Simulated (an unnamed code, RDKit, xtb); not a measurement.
# Isomers of C4H6BrN3, a sample narrowed down

Which of a sample of isomers of C4H6BrN3 is the most stable in the gas at 298.15 K, and what are its properties? The sample is small against all isomers, and the most stable one of this formula need not be in it.

The funnel: GFN2-xTB relaxations, single points with a density functional, relaxations at PBE-D3(BJ)/def2-SVP, harmonic vibrations (at GFN2-xTB), and a last energy at a higher level. All values are calculated.

## 1. Drawing up candidates

Isomers were taken from a list of plausible structures; this is a sample, not all of them. That gives 7 candidates.

Candidates are built by distance geometry, with a force field where one applies, in up to four conformers (letters a to d).

## 2. First filter: tight binding

All 7 starts are relaxed the same way. One of them, c408a (taken from a list of plausible isomers, embedded by distance geometry and MMFF94), in full:

start.xyz

```xyz
14
c408a
C     -0.937944     2.854620     0.876435
C     -0.966741     2.184979    -0.535964
C     -0.689751    -0.309414    -0.451207
C      0.395449    -1.071768    -0.554564
Br     0.470446    -2.966730    -0.468193
N     -0.245972     0.973385    -0.526024
N      1.525306    -0.306413    -0.700166
N      1.119626     0.944845    -0.687419
H     -1.391471     2.196265     1.572637
H     -1.481666     3.797569     0.833081
H      0.139685     3.065868     1.133024
H     -1.968480     2.003113    -0.833652
H     -0.478863     2.906971    -1.279095
H     -1.774035    -0.512668    -0.290145
```

Command:

```sh
xtb start.xyz --gfn 2 --opt
```

Log, shortened:

```text
* xtb version 6.7.1
[...]
          :  # basis functions                  44          :
[...]
          :  # electrons                        44          :
[...]
          :  Hamiltonian                  GFN2-xTB          :
[...]
          :  net charge                          0          :
          :  unpaired electrons                  0          :
[...]
   *** convergence criteria satisfied after 15 iterations ***
[...]
   *** GEOMETRY OPTIMIZATION CONVERGED AFTER 19 ITERATIONS ***
[...]
   *** convergence criteria satisfied after 3 iterations ***
[...]
         ::                     SUMMARY                     ::
         :::::::::::::::::::::::::::::::::::::::::::::::::::::
         :: total energy             -24.455572346998 Eh    ::
         :: gradient norm              0.000530187524 Eh/a0 ::
         :: HOMO-LUMO gap              3.879420832120 eV    ::
         ::.................................................::
         :: SCC energy               -24.713944775945 Eh    ::
         :: -> isotropic ES            0.015685629160 Eh    ::
         :: -> anisotropic ES          0.002740413292 Eh    ::
         :: -> anisotropic XC          0.019108634448 Eh    ::
         :: -> dispersion             -0.010988989429 Eh    ::
         :: repulsion energy           0.258372428947 Eh    ::
         :: add. restraining           0.000000000000 Eh    ::
         :: total charge               0.000000000000 e     ::
         :::::::::::::::::::::::::::::::::::::::::::::::::::::
[...]
        22        2.0000           -0.4001414             -10.8884 (HOMO)
        23                         -0.2575753              -7.0090 (LUMO)
[...]
     #   Z          covCN         q      C6AA      α(0)
     1   6          3.753    -0.114    22.742     6.800
     2   6          3.740    -0.011    20.858     6.516
     3   6          3.010    -0.027    28.666     8.783
     4   6          3.086     0.132    25.018     8.199
     5  35          1.011    -0.146   189.057    22.170
     6   7          3.024     0.084    19.774     6.604
     7   7          2.105    -0.171    25.327     7.466
     8   7          2.199    -0.115    23.940     7.261
     9   1          0.925     0.052     2.293     2.368
    10   1          0.925     0.059     2.210     2.325
    11   1          0.925     0.060     2.198     2.318
    12   1          0.924     0.061     2.191     2.315
    13   1          0.924     0.082     1.961     2.190
    14   1          0.927     0.054     2.266     2.354
[...]
molecular dipole:
                 x           y           z       tot (Debye)
 q only:       -1.251       1.576       0.306
   full:       -1.714       1.800       0.374       6.388
molecular quadrupole (traceless):
[...]
          | TOTAL ENERGY              -24.455572346998 Eh   |
          | GRADIENT NORM               0.000530187524 Eh/α |
          | HOMO-LUMO GAP               3.879420832120 eV   |
           -------------------------------------------------
[...]
```

## 3. What the search left

7 of the 7 relaxations converged. 7 distinct structures remain:

```tsv
label	start	SMILES after	spin	energy (kcal/mol)
c075a	drawn	Cc1nnc(Br)n1C	singlet	0.0
c250a	drawn	Cc1nn(C)nc1Br	singlet	8.7
c123a	drawn	Cc1c(Br)nnn1C	singlet	12.4
c249a	drawn	Cc1nnn(C)c1Br	singlet	13.5
c133a	drawn	CCn1nncc1Br	singlet	16.7
c408a	drawn	CCn1cc(Br)nn1	singlet	17.0
c006a	drawn	CNc1cn[nH]c1Br	singlet	17.2
```

## 4. Single points on the low minima

A choice of the minima (the low ones first, few conformers of a pattern, up to a cap) and the lowest that fell apart get a single point at r2SCAN-D4/def2-SVP on the tight-binding geometry, and one at HF/STO-3G for comparison. The lowest singlets are also tried as triplets at the same geometry (label ending in t). The first, c075a:

input.yaml

```yaml
crystal:
  periodic: [false, false, false]
  atoms:
    - {symbol: C, position_ang: [-1.621306, 0.927264, -0.384627]}
    - {symbol: C, position_ang: [-0.146619, 0.923186, -0.277205]}
    - {symbol: C, position_ang: [1.872978, 0.359787, 0.148423]}
    - {symbol: C, position_ang: [0.161073, -1.329893, 0.861385]}
    - {symbol: Br, position_ang: [3.326901, -0.632770, 0.747463]}
    - {symbol: "N", position_ang: [0.648019, 1.870488, -0.690704]}
    - {symbol: N, position_ang: [1.914541, 1.521439, -0.426082]}
    - {symbol: N, position_ang: [0.588402, -0.089922, 0.279709]}
    - {symbol: H, position_ang: [-1.925176, 1.855366, -0.858580]}
    - {symbol: H, position_ang: [-2.079842, 0.862789, 0.601665]}
    - {symbol: H, position_ang: [-1.966315, 0.088291, -0.988367]}
    - {symbol: H, position_ang: [0.485013, -1.388075, 1.902600]}
    - {symbol: H, position_ang: [0.595168, -2.170387, 0.315792]}
    - {symbol: H, position_ang: [-0.923949, -1.391427, 0.816346]}
basis:
  gaussian:
    orbitals: def2-SVP
hamiltonian:
  xc: r2scan
  dispersion: d4
scf:
  lower_state_search: "off"
```

Command:

```sh
dft run input.yaml --threads 4 --pin off --max-ram 7830MiB --events-out events.jsonl --progress --plain --runs-dir runs
```

Log, shortened:

```text
Warning: RAYON_NUM_THREADS=4 ignored (pool sized by the plan → 4); use --threads N
Functional definition: r2SCAN
  name "r2SCAN"
[...]
1841 factors; their error is unknown
[...]
mean field -78741.29604018 eV, -2893.6892567092 hartree, gradient 4.7e-6 eV, S^2 0.000000; 0 other end points of the search recorded, 0 dependent functions left out
reference -78741.29604945 eV, -2893.6892570500 hartree; 43, 43 occupied and 117, 117 virtual orbitals, 1841 factors
Total energy: -78741.40484698 eV, -2893.6932552853 hartree
Checks for a lower state left out: stability, starts, cluster_reference, orbital_swaps, neighbouring_geometries, increment
```

It took 2.7 s on 4 threads of Arm Neoverse V2, shared host; peak memory 0.24 GiB.

Relative energies in kcal/mol, each column from its lowest structure that stays in one piece:

```tsv
label	SMILES	spin	GFN2-xTB	HF/STO-3G	r2SCAN-D4/def2-SVP
c075a	Cc1nnc(Br)n1C	singlet	0.0	0.0	0.0
c250a	Cc1nn(C)nc1Br	singlet	8.7	6.3	3.1
c006a	CNc1cn[nH]c1Br	singlet	17.2	23.4	7.2
c123a	Cc1c(Br)nnn1C	singlet	12.4	8.2	8.7
c249a	Cc1nnn(C)c1Br	singlet	13.5	10.6	9.6
c408a	CCn1cc(Br)nn1	singlet	17.0	12.2	13.3
c133a	CCn1nncc1Br	singlet	16.7	13.0	13.4
c006at	CNc1cn[nH]c1Br	triplet	–	–	97.2
c250at	Cc1nn(C)nc1Br	triplet	–	–	110.2
c075at	Cc1nnc(Br)n1C	triplet	–	–	110.4
```

## 5. Relaxing the best candidates

6 candidates are relaxed at PBE-D3(BJ)/def2-SVP (chosen among the lowest in one piece). The first, c075a:

input.yaml, as its differences from that of step 4:

```diff
@@ -1 +1,3 @@
+basis:
+  gaussian: {orbitals: def2-SVP}
 crystal:
@@ -8,3 +10,3 @@
     - {symbol: Br, position_ang: [3.326901, -0.632770, 0.747463]}
-    - {symbol: "N", position_ang: [0.648019, 1.870488, -0.690704]}
+    - {symbol: N, position_ang: [0.648019, 1.870488, -0.690704]}
     - {symbol: N, position_ang: [1.914541, 1.521439, -0.426082]}
@@ -17,9 +19,4 @@
     - {symbol: H, position_ang: [-0.923949, -1.391427, 0.816346]}
-basis:
-  gaussian:
-    orbitals: def2-SVP
-hamiltonian:
-  xc: r2scan
-  dispersion: d4
-scf:
-  lower_state_search: "off"
+hamiltonian: {xc: {name: PBE}, dispersion: d3bj}
+scf: {lower_state_search: "off"}
+relax: {f_tol: 0.006}
```

Command:

```sh
dft run input.yaml --threads 4 --pin off --max-ram 7830MiB --events-out events.jsonl --progress --plain --runs-dir runs
```

Log, shortened:

```text
Warning: RAYON_NUM_THREADS=4 ignored (pool sized by the plan → 4); use --threads N
[...]
Functional definition: PBE
  name "PBE"
[...]
1841 factors; their error is unknown
[...]
mean field -78725.56855696 eV, -2893.1112823613 hartree, gradient 3.3e-6 eV, S^2 0.000000; 0 other end points of the search recorded, 0 dependent functions left out
[...]
reference -78725.56859359 eV, -2893.1112837075 hartree; 43, 43 occupied and 117, 117 virtual orbitals, 1841 factors
relax step   1: F+E_penalty+E_count = -78725.96343255 eV  Δ(F+E_penalty+E_count) = +0.000e0 eV  max|allowed force component| = 1.459e0 eV/Å  Δτ_max = 0.0000 Å  (23 SCF iters, accepted)
[...]
relax step   6: F+E_penalty+E_count = -78726.07631070 eV  Δ(F+E_penalty+E_count) = -1.155e-5 eV  max|allowed force component| = 9.678e-3 eV/Å  Δτ_max = 0.0014 Å  (24 SCF iters, accepted)
[...]
Atom 5 at     0.648766     1.898546    -0.701616 Å, force    -0.000963     0.000494     0.003383 eV/Å
Atom 6 at     1.951829     1.543618    -0.430742 Å, force     0.000336    -0.001436    -0.002375 eV/Å
Atom 7 at     0.607769    -0.089570     0.280152 Å, force    -0.000151    -0.001166     0.000065 eV/Å
Atom 8 at    -1.933841     1.867778    -0.873699 Å, force     0.000052    -0.000156    -0.000542 eV/Å
Atom 9 at    -2.125640     0.873784     0.609245 Å, force     0.000121    -0.000316     0.000627 eV/Å
Atom 10 at    -2.009803     0.077795    -0.995683 Å, force     0.000075     0.000516    -0.000148 eV/Å
Atom 11 at     0.481749    -1.411170     1.924884 Å, force     0.000483     0.000351    -0.000049 eV/Å
Atom 12 at     0.588889    -2.203097     0.314572 Å, force    -0.000303    -0.000109     0.000501 eV/Å
Atom 13 at    -0.937649    -1.390477     0.816930 Å, force     0.000674    -0.000558     0.000217 eV/Å
Dipole moment:    -0.674027    -0.903572     0.398177 e Å
Checks for a lower state left out: stability, starts, cluster_reference, orbital_swaps, neighbouring_geometries, increment
```

Wall time 15 s (4 threads of Arm Neoverse V2, shared host); peak memory 0.24 GiB.

Energy change by step (eV): 0.0000, -0.0991, -0.1125, -0.1126, -0.1129, -0.1129, -0.1129.

After the run. Bond lengths: C1–C2 1.489 Å, C3–Br5 1.874 Å, C2–N6 1.326 Å, C3–N7 1.314 Å, N6–N7 1.377 Å, C2–N8 1.384 Å, C3–N8 1.380 Å, C4–N8 1.450 Å, C1–H9 1.105 Å, C1–H10 1.110 Å, C1–H11 1.110 Å, C4–H12 1.108 Å, C4–H13 1.108 Å, C4–H14 1.105 Å. Some angles: C1–C2–N6 125.3°, C1–C2–N8 124.9°, N6–C2–N8 109.8°, Br5–C3–N7 126.4°, Br5–C3–N8 121.8°, N7–C3–N8 111.8°, C2–N6–N7 108.4°, C3–N7–N6 106.5°, C2–N8–C3 103.4°, C2–N8–C4 129.0°.

## 6. Ranking at PBE-D3(BJ)/def2-SVP

```tsv
label	spin	r2SCAN-D4/def2-SVP (kcal/mol)	PBE-D3(BJ)/def2-SVP, relaxed (kcal/mol)	time
c075a	singlet	0.0	0.0	15 s
c250a	singlet	3.1	2.7	15 s
c006a	singlet	7.2	6.5	21 s
c123a	singlet	8.7	7.5	16 s
c249a	singlet	9.6	8.3	12 s
c408a	singlet	13.3	11.8	23 s
```

c075a: Bond lengths: C1–C2 1.489 Å, C3–Br5 1.874 Å, C2–N6 1.326 Å, C3–N7 1.314 Å, N6–N7 1.377 Å, C2–N8 1.384 Å, C3–N8 1.380 Å, C4–N8 1.450 Å, C1–H9 1.105 Å, C1–H10 1.110 Å, C1–H11 1.110 Å, C4–H12 1.108 Å, C4–H13 1.108 Å, C4–H14 1.105 Å. Some angles: C1–C2–N6 125.3°, C1–C2–N8 124.9°, N6–C2–N8 109.8°, Br5–C3–N7 126.4°, Br5–C3–N8 121.8°, N7–C3–N8 111.8°, C2–N6–N7 108.4°, C3–N7–N6 106.5°, C2–N8–C3 103.4°, C2–N8–C4 129.0°.

c250a: Bond lengths: C1–C2 1.491 Å, C2–C4 1.421 Å, C4–Br5 1.875 Å, C2–N6 1.346 Å, C3–N7 1.449 Å, N6–N7 1.335 Å, C4–N8 1.339 Å, N7–N8 1.333 Å, C1–H9 1.105 Å, C1–H10 1.109 Å, C1–H11 1.109 Å, C3–H12 1.104 Å, C3–H13 1.110 Å, C3–H14 1.104 Å. Some angles: C1–C2–C4 129.9°, C1–C2–N6 123.5°, C4–C2–N6 106.6°, C2–C4–Br5 127.5°, C2–C4–N8 110.0°, Br5–C4–N8 122.5°, C2–N6–N7 104.4°, C3–N7–N6 121.8°, C3–N7–N8 121.8°, N6–N7–N8 116.2°.

c006a: Bond lengths: C2–C3 1.428 Å, C2–C4 1.403 Å, C4–Br5 1.874 Å, C1–N6 1.446 Å, C2–N6 1.384 Å, C3–N7 1.346 Å, C4–N8 1.373 Å, N7–N8 1.336 Å, C1–H9 1.111 Å, C1–H10 1.107 Å, C1–H11 1.118 Å, N6–H12 1.022 Å, C3–H13 1.096 Å, N8–H14 1.020 Å. Some angles: C2–C3–N7 112.2°, C3–C2–C4 103.0°, C3–C2–N6 129.4°, C4–C2–N6 127.5°, C2–C4–Br5 129.3°, C2–C4–N8 107.0°, Br5–C4–N8 123.7°, C1–N6–C2 119.2°, C3–N7–N8 105.0°, C4–N8–N7 112.8°.

c123a: Bond lengths: C1–C2 1.487 Å, C2–C3 1.397 Å, C3–Br5 1.878 Å, C3–N6 1.358 Å, N6–N7 1.309 Å, C2–N8 1.369 Å, C4–N8 1.447 Å, N7–N8 1.359 Å, C1–H9 1.110 Å, C1–H10 1.110 Å, C1–H11 1.106 Å, C4–H12 1.105 Å, C4–H13 1.109 Å, C4–H14 1.109 Å. Some angles: C1–C2–C3 132.8°, C1–C2–N8 125.1°, C3–C2–N8 102.1°, C2–C3–Br5 126.7°, C2–C3–N6 110.2°, Br5–C3–N6 123.1°, C3–N6–N7 108.4°, N6–N7–N8 107.8°, C2–N8–C4 128.4°, C2–N8–N7 111.5°.

(Part 1 of 2 ends here.)
